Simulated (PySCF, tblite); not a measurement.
# C6H12SeSi: geometry, infrared bands and NMR shifts

Aim: predict the infrared bands and NMR shifts of C6H12SeSi (`C=CC[Se][SiH2]C(=C)C`).

Programs: tblite 0.8.0 and PySCF 2.14.0, with density-fitted response routines of our own. Each step states its level of theory. These are calculated values for one molecule in the gas phase, unless marked as measured. Atoms are numbered from 0 throughout.

### Step 1. Starting geometry

20 atoms, charge 0, multiplicity 1; geometry from: force field or distance geometry start.

Bonds of the start (Å): C0–C1 1.34, C1–C2 1.51, C2–Se3 1.96, Se3–Si4 2.27, Si4–C5 1.84, C5–C6 1.33, C5–C7 1.50, C0–H8 1.09, C0–H9 1.09, C1–H10 1.09, C2–H11 1.10, C2–H12 1.11, Si4–H13 1.47, Si4–H14 1.47, C6–H15 1.08, C6–H16 1.09, C7–H17 1.09, C7–H18 1.13, C7–H19 1.13.

### Step 2. Relaxing the molecule with GFN2-xTB

What the job is given:

```
{"job": {"kind": "relax", "xc": "GFN2-xTB", "basis": "xTB"}, "charge": 0, "multiplicity": 1}
C     -4.143100     0.666000     0.077800
C     -3.497000    -0.023100    -0.867900
C     -2.351600    -0.916600    -0.441200
Se    -0.694800    -0.349100    -1.321400
Si     0.910600    -0.570400     0.269900
C      2.472600     0.319500    -0.135200
C      2.384300     1.533800    -0.679600
C      3.785700    -0.337200     0.171900
H     -3.826600     0.555600     1.115300
H     -4.983100     1.322400    -0.171800
H     -3.802100     0.067700    -1.908400
H     -2.576000    -1.986300    -0.566000
H     -2.218300    -0.721800     0.646300
H      1.237400    -1.995100     0.437600
H      0.406800     0.035900     1.504800
H      3.295000     2.075300    -0.905200
H      1.426500     2.007200    -0.887300
H      4.649500     0.157900    -0.281300
H      3.666500    -1.406000    -0.177100
H      3.852500    -0.425100     1.296600
```

On the command line:

```sh
> OMP_NUM_THREADS=1 python probes_run.py task.json out
```

The driver reads the jobs from task.json and runs them one after another.

Log:

```text
step      E/eV     max force
  0    -647.80205    1.742
  1    -647.93187    0.837
  2    -647.99240    0.690
  3    -648.02840    0.402
  4    -648.05761    0.408
  5    -648.07699    0.362
  6    -648.09455    0.304
  7    -648.10645    0.261
  8    -648.11726    0.246
  9    -648.12773    0.296
 10    -648.13825    0.289
 11    -648.14517    0.201
 12    -648.14987    0.176
 13    -648.15414    0.201
 14    -648.15813    0.219
 15    -648.16100    0.134
 16    -648.16287    0.083
 17    -648.16432    0.076
 18    -648.16551    0.090
 19    -648.16642    0.068
 20    -648.16715    0.059
 21    -648.16787    0.059
 22    -648.16871    0.079
 23    -648.16970    0.098
 24    -648.17077    0.102
 25    -648.17186    0.077
 26    -648.17292    0.083
 27    -648.17396    0.099
 28    -648.17498    0.074
 29    -648.17606    0.074
 30    -648.17724    0.069
 31    -648.17849    0.100
 32    -648.17969    0.096
 33    -648.18077    0.072
 34    -648.18172    0.070
 35    -648.18258    0.080
 36    -648.18346    0.101
 37    -648.18445    0.086
 38    -648.18548    0.069
 39    -648.18638    0.054
 40    -648.18703    0.069
 41    -648.18757    0.070
 42    -648.18824    0.059
 43    -648.18918    0.077
 44    -648.19028    0.082
 45    -648.19132    0.081
 46    -648.19229    0.082
 47    -648.19333    0.082
 48    -648.19451    0.078
 49    -648.19562    0.067
 50    -648.19655    0.060
 51    -648.19744    0.070
 52    -648.19837    0.078
 53    -648.19929    0.091
 54    -648.20031    0.077
 55    -648.20153    0.081
 56    -648.20258    0.109
 57    -648.20437    0.117
 58    -648.20609    0.100
 59    -648.20734    0.082
 60    -648.20830    0.086
 61    -648.20919    0.086
 62    -648.21022    0.070
 63    -648.21119    0.045
 64    -648.21164    0.040
 65    -648.21199    0.051
 66    -648.21247    0.054
 67    -648.21294    0.052
 68    -648.21337    0.047
 69    -648.21377    0.060
 70    -648.21429    0.072
 71    -648.21501    0.080
 72    -648.21600    0.082
 73    -648.21712    0.075
 74    -648.21819    0.083
 75    -648.21935    0.072
 76    -648.22085    0.095
 77    -648.22269    0.091
 78    -648.22464    0.092
 79    -648.22638    0.091
 80    -648.22782    0.087
 81    -648.22928    0.096
 82    -648.23105    0.096
 83    -648.23284    0.082
 84    -648.23421    0.072
 85    -648.23479    0.074
 86    -648.23578    0.059
 87    -648.23642    0.059
 88    -648.23741    0.061
 89    -648.23801    0.053
 90    -648.23871    0.065
 91    -648.23947    0.056
 92    -648.24028    0.060
 93    -648.24084    0.046
 94    -648.24119    0.027
 95    -648.24137    0.029
 96    -648.24148    0.029
 97    -648.24158    0.023
 98    -648.24167    0.020
 99    -648.24177    0.021
100    -648.24189    0.026
101    -648.24206    0.033
102    -648.24228    0.035
103    -648.24255    0.035
104    -648.24286    0.038
105    -648.24317    0.035
106    -648.24344    0.047
107    -648.24370    0.051
108    -648.24400    0.044
109    -648.24437    0.048
110    -648.24480    0.052
111    -648.24520    0.044
112    -648.24545    0.037
113    -648.24560    0.028
114    -648.24570    0.025
115    -648.24585    0.025
116    -648.24602    0.033
117    -648.24622    0.039
118    -648.24639    0.040
119    -648.24652    0.033
120    -648.24664    0.025
121    -648.24673    0.020
122    -648.24679    0.020
123    -648.24685    0.017
124    -648.24691    0.019
125    -648.24698    0.025
126    -648.24708    0.029
127    -648.24719    0.028
128    -648.24730    0.024
129    -648.24739    0.019
130    -648.24746    0.021
131    -648.24751    0.019
132    -648.24755    0.016
133    -648.24759    0.014
134    -648.24762    0.012
135    -648.24765    0.012
136    -648.24768    0.010
```

Along the way: (not every step is listed)

```
step  energy from step 0 (eV)  largest force (eV/Å)
   0                   0.0000                1.7420
   1                  -0.1298                0.8371
   2                  -0.1903                0.6898
   3                  -0.2264                0.4023
   4                  -0.2556                0.4079
   5                  -0.2749                0.3622
   6                  -0.2925                0.3041
   7                  -0.3044                0.2610
   8                  -0.3152                0.2457
  20                  -0.3651                0.0592
  32                  -0.3776                0.0959
  44                  -0.3882                0.0822
  56                  -0.4005                0.1087
  68                  -0.4113                0.0466
  80                  -0.4258                0.0866
  92                  -0.4382                0.0598
 104                  -0.4408                0.0383
 116                  -0.4440                0.0331
 128                  -0.4452                0.0238
 131                  -0.4455                0.0187
 132                  -0.4455                0.0161
 133                  -0.4455                0.0140
 134                  -0.4456                0.0122
 135                  -0.4456                0.0119
 136                  -0.4456                0.0100
```

Close pairs (by a distance rule), those that changed most:

```
  bond  before (Å)  after (Å)  change (Å)
C7–H18       1.131      1.089      -0.042
C7–H19       1.130      1.089      -0.041
Si4–C5       1.843      1.884      +0.041
 C1–C2       1.514      1.481      -0.033
C2–Se3       1.960      1.992      +0.032
C2–H12       1.113      1.090      -0.023
 C0–H9       1.095      1.076      -0.019
 C0–C1       1.337      1.321      -0.015
```

The end geometry stands in the next job.

### Step 3. Infrared spectrum with GFN2-xTB

What the job is given:

```
{"job": {"kind": "ir", "xc": "GFN2-xTB", "basis": "xTB"}, "charge": 0, "multiplicity": 1}
C     -4.440566     0.522897     0.133976
C     -3.560573    -0.036971    -0.677247
C     -2.256078    -0.579205    -0.233068
Se    -0.770598     0.551983    -0.927908
Si     0.902463    -0.604214     0.103397
C      2.529887     0.277992    -0.244853
C      2.601609     1.340291    -1.034160
C      3.735818    -0.302485     0.423773
H     -4.261231     0.606226     1.193535
H     -5.376474     0.913239    -0.226148
H     -3.754838    -0.102147    -1.740277
H     -2.077186    -1.579076    -0.631841
H     -2.165734    -0.584974     0.853470
H      0.915221    -1.983482    -0.404469
H      0.607633    -0.652668     1.542164
H      3.532207     1.847826    -1.240034
H      1.722588     1.751212    -1.510484
H      4.635253     0.256008     0.172779
H      3.870415    -1.339484     0.120280
H      3.605035    -0.292290     1.504686
```

Log:

```text
mode    cm-1     km/mol
  1      22.2      0.12
  2      37.4      0.30
  3      48.1      0.31
  4      64.1      0.61
  5      87.6      0.15
  6     130.1      0.32
  7     142.8      0.80
  8     216.3      0.58
  9     246.1      2.75
 10     311.1      0.34
 11     389.2      5.53
 12     391.1      0.86
 13     403.0     36.02
 14     482.2     68.53
 15     509.3      2.71
 16     554.3      7.04
 17     641.5     94.81
 18     683.4     10.85
 19     684.9      6.77
 20     698.3    445.43
 21     787.0    256.46
 22     832.6      2.54
 23     894.2     14.09
 24     913.8     23.19
 25     948.8      0.70
 26     962.8      5.69
 27    1010.7     16.05
 28    1013.7     18.61
 29    1040.5      0.15
 30    1056.6      4.84
 31    1157.5      9.66
 32    1184.5     20.20
 33    1217.4      3.42
 34    1285.6      1.53
 35    1399.4      4.26
 36    1401.8      0.52
 37    1417.0      2.95
 38    1432.3      2.96
 39    1481.1      9.15
 40    1488.7      3.15
 41    1683.7      4.86
 42    1703.4      7.02
 43    2186.4    338.19
 44    2205.1    171.87
 45    2951.7     19.46
 46    2968.9     19.21
 47    3007.0     27.91
 48    3020.5     20.75
 49    3027.0     30.87
 50    3054.9     23.80
 51    3055.9     18.78
 52    3081.5     81.70
 53    3100.4     19.29
 54    3132.6     39.88
```

Which atoms move in the most intense modes:

```
cm⁻¹  km/mol                                  atoms
 482    68.5  H13 29 %, H14 29 %, C5 20 %, Si4 14 %
 642    94.8   H14 22 %, H13 20 %, C5 16 %, C6 12 %
 698   445.4           Si4 26 %, H14 26 %, H13 25 %
 787   256.5                     H14 48 %, H13 47 %
2186   338.2                     H13 56 %, H14 40 %
2205   171.9                     H14 57 %, H13 41 %
3082    81.7                     H15 73 %, H16 17 %
3133    39.9                       H9 71 %, H8 18 %
```

### Step 4. Shielding tensors: PBE0/pcSseg-1

Same as in step 3 but for these lines:

```diff
@@ -1,2 +1,2 @@
-{"job": {"kind": "ir", "xc": "GFN2-xTB", "basis": "xTB"}, "charge": 0, "multiplicity": 1}
+{"job": {"kind": "nmr", "xc": "PBE0", "basis": "pcSseg-1"}, "charge": 0, "multiplicity": 1}
 C     -4.440566     0.522897     0.133976
```

Method: GIAO PBE0/pcSseg-1 NMR shielding, non-relativistic, gas phase.

Log:

```text
coarse grid: 74488 points
cycle   1  E = -2925.8308833096  dE = -3.124e-01  |g| = 7.601e-01  |ddm| = 4.096e+00
cycle   2  E = -2925.8315716321  dE = -6.883e-04  |g| = 5.452e-01  |ddm| = 8.111e-01
cycle   3  E = -2925.8833050159  dE = -5.173e-02  |g| = 1.273e-01  |ddm| = 5.490e-01
cycle   4  E = -2925.8876025472  dE = -4.298e-03  |g| = 2.859e-02  |ddm| = 1.565e-01
cycle   5  E = -2925.8877697310  dE = -1.672e-04  |g| = 1.294e-02  |ddm| = 3.495e-02
cycle   6  E = -2925.8878119091  dE = -4.218e-05  |g| = 1.913e-03  |ddm| = 1.100e-02
cycle   7  E = -2925.8878127357  dE = -8.267e-07  |g| = 7.987e-04  |ddm| = 2.647e-03
final grid: 156712 points
cycle   8  E = -2925.8878072632  dE =  1.197e-07  |g| = 1.097e-03  |ddm| = 2.294e-03
cycle   9  E = -2925.8878068767  dE =  3.866e-07  |g| = 1.623e-03  |ddm| = 2.472e-03
cycle  10  E = -2925.8878075721  dE = -6.954e-07  |g| = 1.700e-04  |ddm| = 1.511e-03
cycle  11  E = -2925.8878075792  dE = -7.112e-09  |g| = 2.171e-05  |ddm| = 1.292e-04
cycle  12  E = -2925.8878075793  dE = -1.182e-10  |g| = 3.830e-06  |ddm| = 2.054e-05
converged SCF energy = -2925.8878075793

GIAO shielding tensors (ppm)
atom      isotropic    diamagn.    paramagn.     s11        s22        s33       span
  0 C       61.507     252.010    -190.503    -51.746     78.953    157.314    209.060
  1 C       43.231     255.128    -211.897    -79.792     51.132    158.353    238.145
  2 C      153.278     250.890     -97.612    130.146    158.622    171.067     40.921
  3 Se    1988.360    3006.489   -1018.129   1556.376   1745.206   2663.500   1107.124
  4 Si     377.146     884.543    -507.397    327.804    356.045    447.589    119.785
  5 C       40.762     265.120    -224.358    -68.827     18.598    172.515    241.342
  6 C       49.125     254.575    -205.450    -63.937     64.836    146.477    210.413
  7 C      160.089     244.423     -84.334    145.909    146.742    187.615     41.707
  8 H       26.050      31.425      -5.375     22.166     25.169     30.814      8.648
  9 H       26.269      25.779       0.490     23.222     25.155     30.430      7.208
 10 H       25.396      29.526      -4.130     22.516     24.229     29.444      6.928
 11 H       28.236      32.409      -4.173     21.831     27.364     35.513     13.683
 12 H       28.529      34.559      -6.030     22.397     27.514     35.675     13.278
 13 H       26.558      31.978      -5.420     22.270     25.425     31.979      9.709
 14 H       26.584      32.598      -6.014     22.187     25.731     31.834      9.648
 15 H       25.563      30.373      -4.810     23.112     24.750     28.827      5.715
 16 H       26.144      34.912      -8.768     22.316     24.575     31.542      9.226
 17 H       29.602      27.151       2.451     25.754     27.960     35.091      9.337
 18 H       29.628      27.446       2.182     25.452     28.476     34.956      9.505
 19 H       29.605      28.271       1.335     25.372     28.559     34.885      9.513
```

Wall time 51 s (1 thread of Arm Neoverse V2, shared host); peak memory 1.1 GiB.

The references, computed at this level on geometries of the same kind, shield at (ppm): ¹H TMS 31.72, ¹³C TMS 186.9, ²⁹Si TMS 349.2, ⁷⁷Se Me2Se 1758. Their shielding less the atom's gives the shift. The references are single molecules in the gas phase. Atoms listed in one row are averaged.

```
        atoms                                  environment  σ (ppm)  δ (ppm)
           C5              fully substituted alkene carbon     40.8    146.2
           C1                                    alkene CH     43.2    143.7
           C6                         terminal =CH2 carbon     49.1    137.8
           C0                         terminal =CH2 carbon     61.5    125.4
           C2                 allylic sp3 CH2 bonded to Se    153.3     33.6
           C7                        allylic methyl carbon    160.1     26.8
          H10                     hydrogen on an alkene CH    25.40     6.32
          H15           hydrogen on a terminal =CH2 carbon    25.56     6.15
           H8           hydrogen on a terminal =CH2 carbon    26.05     5.67
          H16           hydrogen on a terminal =CH2 carbon    26.14     5.57
           H9           hydrogen on a terminal =CH2 carbon    26.27     5.45
     H13, H14        hydrogen on a silicon bonded to C, Se    26.57     5.15
     H11, H12  hydrogen on an allylic sp3 CH2 bonded to Se    28.38     3.33
H17, H18, H19         hydrogen on an allylic methyl carbon    29.61     2.11
          Se3                     selenium bonded to C, Si     1988     -230
          Si4                 silicon bonded to C, Se, 2 H    377.1    -28.0
```

The run also stored atomic charges by several schemes (e):

```
atoms  Mulliken    IAO  Hirshfeld  ESP fit
   C0     -0.14  -0.31      -0.10    -0.43
   C1     -0.20  -0.13      -0.05    -0.07
   C2     -0.27  -0.35      -0.08    -0.19
  Se3     -0.38  -0.13      -0.06    -0.20
  Si4      0.72   0.62       0.28    -0.09
   C5     -0.61  -0.24      -0.08     0.33
   C6     -0.08  -0.29      -0.10    -0.62
   C7     -0.18  -0.42      -0.12    -0.45
```

Mayer bond orders: C0–C1 1.97, C1–C2 1.04, C2–Se3 0.99, Se3–Si4 0.95, Si4–C5 0.87, C5–C6 1.98, C5–C7 1.04.

### Step 5. Outcome

```
                                                              quantity                                               value
                             strongest single infrared mode (GFN2-xTB)                                698 cm⁻¹, 445 km/mol
                                          zero-point energy (GFN2-xTB)                                       97.0 kcal/mol
                                ¹³C shifts against TMS (PBE0/pcSseg-1)          146.2, 143.7, 137.8, 125.4, 33.6, 26.8 ppm
¹H shifts against TMS (PBE0/pcSseg-1, means over atoms taken as alike)  6.32, 6.15, 5.67, 5.57, 5.45, 5.15, 3.33, 2.11 ppm
                             ⁷⁷Se shifts against Me2Se (PBE0/pcSseg-1)                                            -230 ppm
                               ²⁹Si shifts against TMS (PBE0/pcSseg-1)                                           -28.0 ppm
```

**Reading.** Over 136 steps the energy fell by 0.446 eV; of the close pairs, C7–H18 changed most, 1.131 to 1.089 Å. All 54 modes are real, so the xTB geometry is a minimum. The strongest single mode, at 698 cm⁻¹, has its largest shares on Si4, H14 and H13 (the list is cut at 3 atoms). GFN2-xTB is a fitted tight-binding method: band positions and strengths are rough. Its intensities can rank the bands wrongly. H10 (hydrogen on an alkene CH) lies farthest downfield among hydrogen, at 6.32 ppm; attached to an sp2 carbon and in the plane of the double bond. At PBE0/pcSseg-1: Shielding is most anisotropic at Se3 (span 1107 ppm, paramagnetic term -1018 ppm). Spin-orbit coupling is left out, which matters for shieldings and couplings at and beside the heavy atoms.
